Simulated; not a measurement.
# CuF2: the cost of one run

Program: an electronic-structure code. Level of theory: DFT PBE+U (U_eff = 4 eV on Cu 3d), scalar-relativistic, plane waves, PAW. These are calculated values, not measurements.

The runs add the D3(BJ) dispersion term to the functional named.

6 further runs of the same task are left out: 6 set aside as unsound or not needed.

## Step 1: The structure to begin with

It takes space group P2_1/c (No. 14, monoclinic). The conventional cell has a = 3.320 Å, b = 4.540 Å, c = 5.343 Å, α = 90.00°, β = 121.44°, γ = 90.00°. Cu (site symmetry -1) has 4 F at 1.91 to 1.93 Å as nearest neighbours. Around F (site symmetry 1) lie 2 Cu at 1.91 to 1.93 Å.

Structure file:

```
Cu F
1.0
     3.32000    0.00000    0.00000
     0.00000    4.54000    0.00000
    -2.78687    0.00000    4.55893
Cu F
2 4
Direct
  0.00000 0.00000 0.00000
  0.00000 0.50000 0.50000
  0.25600 0.30000 0.30000
  0.74400 0.80000 0.20000
  0.74400 0.70000 0.70000
  0.25600 0.20000 0.80000
```

Starting moments: Cu 1.00 μB.

## Step 2: First run, at the start cell

Input file input.yaml:

```yaml
crystal:
  lattice:
    - [3.32, 0.0, 0.0]
    - [0.0, 4.54, 0.0]
    - [-2.7868682953, 0.0, 4.5589330534]
  atoms:
    - { symbol: Cu, position: [0.0, 0.0, 0.0], spin: 1.0 }
    - { symbol: Cu, position: [0.0, 0.5, 0.5], spin: 1.0 }
    - { symbol: F, position: [0.256, 0.3, 0.3] }
    - { symbol: F, position: [0.744, 0.8, 0.2] }
    - { symbol: F, position: [0.744, 0.7, 0.7] }
    - { symbol: F, position: [0.256, 0.2, 0.8] }
basis:
  ecutwfc: 420
  ecutrho_ratio: 4
kpoints:
  mp_grid: { grid: [5, 3, 3] }
hamiltonian:
  xc: pbe
  hubbard: { sites: [{ species: Cu, l: d, u_eff: 4.0 }] }
  dispersion: d3bj
scf:
  occupations: { method: gaussian, width: 0.05 }
output:
  forces: true
  stress: true
  eigenvalues: true
  populations: true
  hubbard: { sites: [{ species: Cu, l: d }] }
magnetization:
  spin_polarized: true
```

On the command line:

```bash
$ dft run input.yaml --threads 8 --pin off --max-ram 22528MiB --backend cpu --events-out ev --progress --plain --runs-dir out
```

What time and memory should one allow on 8 threads of Intel Xeon 6975P-C (Granite Rapids), shared host?

About 1.6 s, with a peak of 0.53 GiB.
